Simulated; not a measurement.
# Mn3As: one candidate structure

Where does Mn3As go from the start given, ReO3 type (Pm-3m, No. 221)?

Program: an electronic-structure code. Level of theory: DFT PBE, scalar-relativistic, plane waves, PAW. These are calculated values, not measurements.

## (1) The structure to begin with

The structure is cubic, space group Pm-3m (No. 221). Conventional cell: a = 4.080 Å, b = 4.080 Å, c = 4.080 Å, α = 90.00°, β = 90.00°, γ = 90.00°. Mn (site symmetry 4/mmm) has 2 As at 2.04 Å as nearest neighbours. As (site symmetry m-3m) has 6 Mn at 2.04 Å as nearest neighbours.

Coordinates:

```cif
data_structure
_symmetry_space_group_name_H-M 'Pm-3m'
_symmetry_Int_Tables_number 221
_cell_length_a 4.0795
_cell_length_b 4.0795
_cell_length_c 4.0795
_cell_angle_alpha 90.000
_cell_angle_beta 90.000
_cell_angle_gamma 90.000
_cell_volume 67.89
loop_
_atom_site_label
_atom_site_type_symbol
_atom_site_symmetry_multiplicity
_atom_site_Wyckoff_symbol
_atom_site_fract_x
_atom_site_fract_y
_atom_site_fract_z
_atom_site_occupancy
Mn1 Mn 3 d 0.50000 0.00000 0.00000 1
As1 As 1 a 0.00000 0.00000 0.00000 1
```

## (2) Probe: one point at the start

The input, input.yaml:

```yaml
crystal:
  lattice:
    - [4.079521926, 0.0, 0.0]
    - [0.0, 4.079521926, 0.0]
    - [0.0, 0.0, 4.079521926]
  atoms:
    - { symbol: Mn, position: [0.5, 0.0, 0.0], spin: 4.0 }
    - { symbol: Mn, position: [0.0, 0.5, 0.0], spin: 4.0 }
    - { symbol: Mn, position: [0.0, 0.0, 0.5], spin: 4.0 }
    - { symbol: As, position: [0.0, 0.0, 0.0] }
basis:
  ecutwfc: 420
kpoints:
  mp_grid: { grid: [4, 4, 4] }
hamiltonian:
  xc: pbe
scf:
  occupations: { method: gaussian, width: 0.1 }
  lower_state_search: "off"
output:
  forces: true
  stress: true
  eigenvalues: true
  populations: true
magnetization:
  spin_polarized: true
```

On the command line:

```console
dft run input.yaml --threads 1 --pin off --max-ram 2560MiB --backend cpu --events-out ev --progress --plain --runs-dir out
```

The program printed, shortened:

```text
[...]
SCF converged after 12 iterations
Magnetization: 7.7494 μB (33.8747 up, 26.1253 down)
Absolute magnetization: 8.1477 μB (∫|ρ↑−ρ↓|, with the PAW one-centre terms)
Spin contamination: 0.1345 ħ² per cell (⟨S²⟩ above its minimum at these occupations)
Per-site moments (μB) at R_I (Å): [(2.3044256341345104, 0.8414013972375001), (2.3044256341345086, 0.8414013972375001), (2.304425634134511, 0.8414013972375001), (-0.07009478422780906, 0.8414013972375001)]
Free energy (F): -16544.811060 eV
[...]
E sigma→0 (E₀):  -16544.803439 eV
Entropy (-TS):   -0.015243 eV (-3.811 meV/atom)
Fermi energy:    11.909073 eV
[...]
--- Forces (eV/Å), atoms counted from 1 ---
  atom   1  Mn     0.00000000    -0.00000000     0.00000000
  atom   2  Mn     0.00000000     0.00000000     0.00000000
  atom   3  Mn     0.00000000    -0.00000000     0.00000000
  atom   4  As    -0.00000000     0.00000000     0.00000000
[...]
--- Stress (GPa, compression-positive) ---
       42.603482       0.000000       0.000000
        0.000000      42.603482       0.000000
        0.000000       0.000000      42.603482
  P = ⅓ Tr σ = 42.6035 GPa (426.035 kbar)
--- Band table (eV; the first three rows and the last of 20) ---
[...]
--- Löwdin populations: 4 sites ---
  site symbol       q [e]    m [muB]
     0     Mn     14.7207     2.6979
     1     Mn     14.7207     2.6979
     2     Mn     14.7207     2.6979
     3     As     15.1519    -0.2026
  spilling = 0.011436 (of n_electrons = 60.000000)
```

It took 11 s on 1 thread of Intel Xeon Platinum 8259CL at 2.50GHz (Skylake/Cascade Lake), shared host; peak memory 0.42 GiB.

Site by site:

```tsv
atom	moment in the atom's sphere (μB)	Löwdin electrons
Mn1	2.30	14.72
Mn2	2.30	14.72
Mn3	2.30	14.72
As4	-0.07	15.15
```

The Löwdin counts miss 0.69 of the 60 electrons, which the atomic orbitals do not span, so they are no charges.

Read-out: pressure 42.6 GPa, largest force 0.00 eV/Å, gap on this mesh none (metal). With stress or forces this large, a rough relaxation on a coarse mesh goes ahead of the careful one.

## (3) Coarse relaxation

Edit input.yaml of step 2 so:

```diff
@@ -6,5 +6,5 @@
   atoms:
-    - { symbol: Mn, position: [0.5, 0.0, 0.0], spin: 4.0 }
-    - { symbol: Mn, position: [0.0, 0.5, 0.0], spin: 4.0 }
-    - { symbol: Mn, position: [0.0, 0.0, 0.5], spin: 4.0 }
+    - { symbol: Mn, position: [0.5, 0.0, 0.0], spin: 2.53 }
+    - { symbol: Mn, position: [0.0, 0.5, 0.0], spin: 2.53 }
+    - { symbol: Mn, position: [0.0, 0.0, 0.5], spin: 2.53 }
     - { symbol: As, position: [0.0, 0.0, 0.0] }
@@ -26 +26,6 @@
   spin_polarized: true
+relax:
+  adjacent_minimum: "off"
+  f_tol: 0.04
+  max_steps: 70
+  cell: { stress_tol: 0.4 }
```

On the command line:

```console
dft run input.yaml --threads 1 --pin off --max-ram 2560MiB --backend cpu --events-out ev --progress --plain --runs-dir out
```

The program printed:

```text
Warning: RAYON_NUM_THREADS=1 ignored (pool sized by the plan → 1); use --threads N
Engine: dft, x86_64-unknown-linux-gnu
Pseudopotentials: kind: paw
Pseudopotential: Mn, paw, valence charge 15, recommended cutoff 420 eV (normal), Mn.paw
Pseudopotential: As, paw, valence charge 15, recommended cutoff 420 eV (normal), As.paw
Functional definition: PBE
  parameter kappa = 0.804
  parameter beta = 0.06672455060314922
  exchange = pbe_x(kappa = kappa, mu = beta*pi^2/3)
  correlation = pbe_c(beta = beta)
Crystal: 4 atoms, lattice volume = 67.893 Å³
Basis set: ecut = 420 eV, 1357 PW (Γ), exchange–correlation on 60×60×60 points (8 copies of the dense FFT grid, shifted against one another)
Bands: 41, of which v1, the nominal top of the filled ones, is band 30 counted from 1 (29 counted from 0)
Symmetry: 48 space group operations
Space group: Pm-3m (ITA 221), of the structure as read, at distance tolerance 4.1e-5 Å
Magnetic group: BNS 221.92 (UNI 1594), of the structure as read, at distance tolerance 4.1e-5 Å
k-points: 10 of 64
Non-local potential: Mn, projectors of the file, l = 0: 3, l = 1: 2, l = 2: 3, l = 3: 1
Non-local potential: As, projectors of the file, l = 0: 2, l = 1: 2, l = 2: 3, l = 3: 1
PAW form: soft (Blöchl's): semilocal exchange-correlation on the pseudo side does not see the compensation charge
PAW one-centre angular grid: Mn, 590 points (default); XC on 64 Gauss nodes
PAW one-centre angular grid: As, 590 points (default); XC on 64 Gauss nodes
Initial density: superposition of atomic densities (chi_scale 0.1, normalization cell, long waves kept (reshape's long-wave potential 0.00 eV rms))
Starting moments: Σ|m| = 7.59 μB on 3 of 4 sites
Initial wavefunctions: pseudopotential atomic-orbital guess
Functional: x = pbe(κ = 0.804, μ = 0.2195149727645171), c = pbe(β = 0.06672455060314922)
SCF iter   1: F=—  HF=-16545.786042 eV  |F-HF|=—  |Δ(HF+E_count)|=         —  Δρ=7.50e-2 (↑7.50e-2 ↓5.68e-2)  dr2=7.73e0  dr2_m=8.79e-1  M=7.816 μB ∫|m|=8.003 μB  β_m=1.00  ethr=3.10e-3  ⟨swp⟩=5.8  Hψ=3126  notcnv=0
preconditioner: auto → Resta (q_TF=auto, 2.673 Å⁻¹)  ε∞=11.5  [insulator: Δε(μ)=0.102 eV  Ē_g=7.079 eV  σ=0.100 eV  W_gap=0.53  n_scr=26 (ndim 8)  ℏωp=23.0 eV  f_vac=0.041  D(μ)=4.52/eV (n_scr^D=56)  ε∞_Penn≈11.5]
spin=Collinear: Resta preconditioning applied to the charge; magnetization (m = ρ↑ − ρ↓) channel mixes plain (no charge-response kernel on spin).
SCF iter   2: F=—  HF=-16544.819642 eV  |F-HF|=—  |Δ(HF+E_count)|=   9.66e-1  Δρ=1.96e-2 (↑1.96e-2 ↓1.57e-2)  dr2=1.23e0  dr2_m=1.29e-2  M=7.762 μB ∫|m|=8.054 μB  β_m=1.00  ethr=3.10e-3  ⟨swp⟩=2.9  Hψ=1562  notcnv=0  defer=58
preconditioner: auto → Kerker (q_TF=auto, 2.673 Å⁻¹)  [metal: Δε(μ)=0.085 eV  Ē_g=7.135 eV  σ=0.100 eV  W_gap=0.43  n_scr=26 (ndim 8)  ℏωp=23.0 eV  f_vac=0.040  D(μ)=3.25/eV (n_scr^D=26)]
spin=Collinear: Kerker preconditioning applied to the charge; magnetization (m = ρ↑ − ρ↓) channel mixes plain (no charge-response kernel on spin).
SCF iter   3: F=—  HF=-16544.794174 eV  |F-HF|=—  |Δ(HF+E_count)|=   2.55e-2  Δρ=1.17e-2 (↑1.17e-2 ↓1.02e-2)  dr2=5.41e-1  dr2_m=1.74e-3  M=7.751 μB ∫|m|=8.078 μB  β_m=1.00  ethr=2.05e-3  ⟨swp⟩=2.0  Hψ=963  notcnv=0  defer=58
SCF iter   4: F=—  HF=-16544.720353 eV  |F-HF|=—  |Δ(HF+E_count)|=   7.38e-2  Δρ=6.97e-3 (↑3.69e-3 ↓6.97e-3)  dr2=5.50e-2  dr2_m=3.11e-3  M=7.749 μB ∫|m|=8.116 μB  β_m=1.00  ethr=9.02e-4  ⟨swp⟩=3.0  Hψ=1312  notcnv=0  defer=58
SCF iter   5: F=—  HF=-16544.766112 eV  |F-HF|=—  |Δ(HF+E_count)|=   4.58e-2  Δρ=3.65e-3 (↑3.37e-3 ↓3.65e-3)  dr2=2.85e-2  dr2_m=2.44e-4  M=7.749 μB ∫|m|=8.131 μB  β_m=1.00  ethr=9.17e-5  ⟨swp⟩=1.7  Hψ=1102  notcnv=0  defer=58
SCF iter   6: F=—  HF=-16544.783121 eV  |F-HF|=—  |Δ(HF+E_count)|=   1.70e-2  Δρ=2.46e-3 (↑2.17e-3 ↓2.46e-3)  dr2=7.33e-3  dr2_m=1.35e-4  M=7.750 μB ∫|m|=8.140 μB  β_m=0.30  ethr=4.76e-5  ⟨swp⟩=2.0  Hψ=1293  notcnv=0  defer=58
Mixer restart at iter 6: flushing history
spin-set hold released at iteration 6 (site moments contracting): the magnetisation degrees of freedom join the quasi-Newton model from the next iteration; the mixer history was flushed
SCF iter   7: F=—  HF=-16544.796391 eV  |F-HF|=—  |Δ(HF+E_count)|=   1.33e-2  Δρ=1.77e-3 (↑1.63e-3 ↓1.77e-3)  dr2=4.88e-3  dr2_m=1.17e-4  M=7.750 μB ∫|m|=8.142 μB  β_m=0.63  ethr=1.22e-5  ⟨swp⟩=2.0  Hψ=861  notcnv=0  defer=58
SCF iter   8: F=—  HF=-16544.810858 eV  |F-HF|=—  |Δ(HF+E_count)|=   1.45e-2  Δρ=5.34e-4 (↑4.30e-4 ↓5.34e-4)  dr2=8.28e-4  dr2_m=2.51e-5  M=7.749 μB ∫|m|=8.148 μB  β_m=0.60  ethr=8.13e-6  ⟨swp⟩=2.0  Hψ=1455  notcnv=0  defer=58
SCF iter   9: F=—  HF=-16544.810888 eV  |F-HF|=—  |Δ(HF+E_count)|=   3.06e-5  Δρ=3.72e-4 (↑3.72e-4 ↓2.67e-4)  dr2=5.13e-4  dr2_m=1.90e-5  M=7.749 μB ∫|m|=8.150 μB  β_m=0.78  ethr=1.38e-6  ⟨swp⟩=2.0  Hψ=1108  notcnv=0  defer=58
SCF iter  10: F=—  HF=-16544.811029 eV  |F-HF|=—  |Δ(HF+E_count)|=   1.41e-4  Δρ=3.73e-4 (↑3.73e-4 ↓3.46e-4)  dr2=3.11e-4  dr2_m=6.60e-7  M=7.749 μB ∫|m|=8.150 μB  β_m=0.76  ethr=8.56e-7  ⟨swp⟩=2.0  Hψ=927  notcnv=0  defer=58
SCF iter  11: F=—  HF=-16544.811062 eV  |F-HF|=—  |Δ(HF+E_count)|=   3.24e-5  Δρ=7.72e-5 (↑7.26e-5 ↓7.72e-5)  dr2=2.47e-5  dr2_m=9.34e-7  M=7.749 μB ∫|m|=8.152 μB  β_m=0.84  ethr=5.19e-7  ⟨swp⟩=2.0  Hψ=1015  notcnv=0  defer=58
SCF iter  12: F=—  HF=-16544.811060 eV  |F-HF|=—  |Δ(HF+E_count)|=   1.57e-6  Δρ=5.99e-5 (↑5.66e-5 ↓5.99e-5)  dr2=8.29e-6  dr2_m=6.84e-8  M=7.749 μB ∫|m|=8.152 μB  β_m=0.92  ethr=4.12e-8  ⟨swp⟩=2.0  Hψ=1005  notcnv=0  defer=58
SCF iter  13: F=-16544.811060 eV  HF=-16544.811060 eV  |F-HF|=1.51e-8  |Δ(HF+E_count)|=   4.36e-8  Δρ=8.45e-6 (↑4.14e-6 ↓8.45e-6)  dr2=5.82e-8  dr2_m=1.60e-8  M=7.749 μB ∫|m|=8.152 μB  ethr=1.67e-10  ⟨swp⟩=9.7  Hψ=3959  notcnv=0
SCF 1 converged in 13 iterations: F = -16544.811060 eV  dr2 = 5.82e-8
relax step   1: F+E_penalty+E_count = -16544.81106001 eV  Δ(F+E_penalty+E_count) = +0.000e0 eV  max|allowed force component| = 2.220e-29 eV/Å  Δτ_max = 0.0000 Å  P = +42.603 GPa  Ω = 67.893 Å³  (13 SCF iters, dr2 threshold 1.00e-7 eV, accepted)
[... from here on, the SCF cycles and remarks between the steps are left out ...]
relax step   2: F+E_penalty+E_count = -16546.66263512 eV  Δ(F+E_penalty+E_count) = -1.852e0 eV  max|allowed force component| = 6.393e-30 eV/Å  Δτ_max = 0.0000 Å  P = +20.372 GPa  Ω = 78.315 Å³  energy of the carried Pulay correction = -3.383e-3 eV  (14 SCF iters, dr2 threshold 4.00e-7 eV, accepted)
relax step   3: F+E_penalty+E_count = -16547.76639399 eV  Δ(F+E_penalty+E_count) = -1.104e0 eV  max|allowed force component| = 1.243e-29 eV/Å  Δτ_max = 0.0000 Å  P = +9.121 GPa  Ω = 89.751 Å³  energy of the carried Pulay correction = -6.585e-3 eV  (12 SCF iters, dr2 threshold 4.00e-7 eV, accepted)
relax step   4: F+E_penalty+E_count = -16548.13848852 eV  Δ(F+E_penalty+E_count) = -3.721e-1 eV  max|allowed force component| = 1.576e-29 eV/Å  Δτ_max = 0.0000 Å  P = +0.569 GPa  Ω = 101.755 Å³  energy of the carried Pulay correction = -9.492e-3 eV  (12 SCF iters, dr2 threshold 4.00e-7 eV, accepted)
relax step   5: F+E_penalty+E_count = -16548.13938457 eV  Δ(F+E_penalty+E_count) = -8.960e-4 eV  max|allowed force component| = 1.298e-29 eV/Å  Δτ_max = 0.0000 Å  P = -0.180 GPa  Ω = 102.667 Å³  energy of the carried Pulay correction = -9.696e-3 eV  (7 SCF iters, dr2 threshold 4.00e-7 eV, accepted)
relax step   6: F+E_penalty+E_count = -16548.32382731 eV  Δ(F+E_penalty+E_count) = -1.844e-1 eV  max|allowed force component| = 2.684e-29 eV/Å  Δτ_max = 0.0000 Å  P = +3.006 GPa  Ω = 102.667 Å³  stress off target by 3.01e0 GPa  SCF on the basis re-selected at this cell (its energy is not comparable with the rows above)  (9 SCF iters)
relax step   7: F+E_penalty+E_count = -16548.36933306 eV  Δ(F+E_penalty+E_count) = -4.551e-2 eV  max|allowed force component| = 7.744e-29 eV/Å  Δτ_max = 0.0000 Å  P = +0.999 GPa  Ω = 106.401 Å³  energy of the carried Pulay correction = -9.964e-4 eV  (9 SCF iters, dr2 threshold 4.00e-7 eV, accepted)
relax step   8: F+E_penalty+E_count = -16548.37490760 eV  Δ(F+E_penalty+E_count) = -5.575e-3 eV  max|allowed force component| = 6.148e-29 eV/Å  Δτ_max = 0.0000 Å  P = +0.037 GPa  Ω = 108.362 Å³  energy of the carried Pulay correction = -1.663e-3 eV  (8 SCF iters, dr2 threshold 4.00e-7 eV, accepted)
relax step   9: F+E_penalty+E_count = -16548.37612474 eV  Δ(F+E_penalty+E_count) = -1.217e-3 eV  max|allowed force component| = 3.640e-29 eV/Å  Δτ_max = 0.0000 Å  P = +0.013 GPa  Ω = 108.362 Å³  stress off target by 1.33e-2 GPa  SCF on the basis re-selected at this cell (its energy is not comparable with the rows above)  (7 SCF iters)
basis re-selected at this cell: Δ(F+E_penalty+E_count) = -1.217e-3 eV, ΔP = -0.024 GPa vs the last step (what re-selecting the basis moved, of the pressure what is left beyond the Pulay correction that the steps carried, after the strain that the cell walked since its last selection, with what the two solves' SCF thresholds leave and, on support functions, any second-order correction that the steps lacked; it is no measure of the basis error at this ecutwfc). This SCF's stress stands 1.33e-2 GPa from its target on what of the cell is left free (relax.cell.stress_tol is 4.00e-1 GPa) and its largest allowed force component is 3.64e-29 eV/Å (relax.f_tol is 4.00e-2 eV/Å): within both
SCF converged after 7 iterations
Magnetization: 12.2052 μB (36.1026 up, 23.8974 down)
Absolute magnetization: 12.4896 μB (∫|ρ↑−ρ↓|, with the PAW one-centre terms)
Spin contamination: 0.2225 ħ² per cell (⟨S²⟩ above its minimum at these occupations)
Per-site moments (μB) at R_I (Å): [(3.6857918347058773, 0.983299967371085), (3.6857918347058782, 0.983299967371085), (3.685791834705877, 0.983299967371085), (-0.042961981062875826, 0.983299967371085)]
Free energy (F): -16548.376125 eV
Harris-Foulkes:  -16548.376125 eV  (|F-HF|=4.55e-10)
Internal energy: -16548.348398 eV  (E = F + TS)
E sigma→0 (E₀):  -16548.362262 eV
Entropy (-TS):   -0.027726 eV (-6.932 meV/atom)
Fermi energy:    6.860460 eV
--- Per-component energies (eV) ---
  E_band       = -1372.010041
  E_kinetic    = 1006.687760
  E_local      = -11203.994733  (includes V_loc(G=0)·N_el)
  E_nonlocal   = 85.583092
  E_hartree    = 4970.218684
  E_xc         = -410.123973
  E_vxc        = -502.100018  (∫ρ·V_xc dr)
  E_paw        = -5757.166947  (= ΣΔE_a)
  E_vpaw       = -698.624972  (= ΣTr[D̂ρ^β])
  E_aug_tail   = -0.000022  (compensation charges beyond the density's cutoff)
  E_ewald      = -5239.552259
  E_smearing   = -0.027726  (= −TS)
  E_closure    = 0.000000  (closes the sum)
  Σ components = -16548.376125   (vs F -16548.376125, Δ=0.00e0)
--- Forces (eV/Å), atoms counted from 1 ---
  atom   1  Mn    -0.00000000    -0.00000000     0.00000000
  atom   2  Mn    -0.00000000    -0.00000000     0.00000000
  atom   3  Mn     0.00000000    -0.00000000     0.00000000
  atom   4  As    -0.00000000    -0.00000000    -0.00000000
  max |Σ_I F_I| component: 4.79e-29 eV/Å
--- Stress (GPa, compression-positive) ---
        0.013329       0.000000      -0.000000
        0.000000       0.013329      -0.000000
       -0.000000      -0.000000       0.013329
  P = ⅓ Tr σ = 0.0133 GPa (0.133 kbar)
--- Band table (eV; the first three rows and the last of 20) ---
  k-point 0 ↑: bands = ["-74.4034", "-74.4011", "-74.4011", "-43.2599", "-43.2599", "-43.2599", "-43.2576", "-43.2576", "-43.2576", "-43.0035", "-43.0035", "-43.0035", "-28.8088", "-28.8088", "-28.7658", "-28.7658", "-28.7658", "-5.6340", "3.1730", "3.5320", "3.5320", "3.5320", "3.6593", "3.6593", "3.6593", "3.7880", "3.7880", "4.3895", "4.3895", "4.4506", "4.4506", "4.4506", "4.7578", "4.9600", "4.9600", "4.9600", "8.0554", "8.7699", "8.7699", "12.1106", "12.1106"]
[... 3 lines left out ...]
--- Relaxed structure (7 steps of the walk, 7 accepted, 2 SCFs on fresh bases) ---
  F+E_penalty+E_count = -16548.37612474 eV   max|allowed force component| = 3.640e-29 eV/Å   (the final SCF, on the basis selected at the relaxed cell)
  cell:  # Å, volume = 108.3618 Å³
    - [4.767514993314351, 7.884275709835245e-33, -1.348150961071065e-33]
    - [5.508962111757656e-33, 4.767514993314351, 2.8567960841743996e-33]
    - [-2.3753135980775913e-33, 2.8567960841743996e-33, 4.767514993314351]
  atoms:
    - { symbol: Mn, position: [0.5, -3.6882575867785667e-37, 7.376515171874147e-37] }
    - { symbol: Mn, position: [-9.220643964424182e-37, 0.5, -2.4588383907140216e-37] }
    - { symbol: Mn, position: [4.241496223732062e-36, -3.31943182726839e-36, 0.5] }
    - { symbol: As, position: [5.532386379919292e-37, 1.137212755611422e-36, -2.4588383907052566e-37] }
--- Löwdin populations: 4 sites ---
  site symbol       q [e]    m [muB]
     0     Mn     14.4200     4.1033
     1     Mn     14.4200     4.1033
     2     Mn     14.4200     4.1033
     3     As     16.0137     0.0240
  spilling = 0.012106 (of n_electrons = 60.000000)
```

It took 78 s on 1 thread of Intel Xeon Platinum 8259CL at 2.50GHz (Skylake/Cascade Lake), shared host; peak memory 0.48 GiB.

Step by step:

```
step  energy from step 1 (eV/cell)  largest force component (eV/Å)  pressure (GPa)  volume (Å³)
   1                        0.0000                          0.0000           42.60        67.89
   2                       -1.8516                          0.0000           20.37        78.31
   3                       -2.9553                          0.0000            9.12        89.75
   4                       -3.3274                          0.0000            0.57       101.76
   5                       -3.3283                          0.0000           -0.18       102.67
   6                       -3.5128                          0.0000            3.01       102.67
   7                       -3.5583                          0.0000            1.00       106.40
   8                       -3.5638                          0.0000            0.04       108.36
   9                       -3.5651                          0.0000            0.01       108.36
```

Step 1 is the start. Steps 6, 9 each repeat the geometry before them on a plane-wave basis chosen anew, so the energy can jump there without any move.

|  | before | after | change |
| --- | --- | --- | --- |
| a (Å) | 4.080 | 4.768 | +16.9 % |
| b (Å) | 4.080 | 4.768 | +16.9 % |
| c (Å) | 4.080 | 4.768 | +16.9 % |
| volume (Å³/atom) | 16.97 | 27.09 | +59.6 % |
| shortest distance (Å) | 2.040 | 2.384 | +16.9 % |
| space group (0.01 Å) | Pm-3m | Pm-3m | same |

The run keeps the 48 symmetry operations of the start, so it could not have lowered the symmetry.

By site:

```tsv
atom	moment in the atom's sphere (μB)	Löwdin electrons
Mn1	3.69	14.42
Mn2	3.69	14.42
Mn3	3.69	14.42
As4	-0.04	16.01
```

The Löwdin counts miss 0.73 of the 60 electrons, which the atomic orbitals do not span, so they are no charges.

(Part 1 of 2 ends here.)
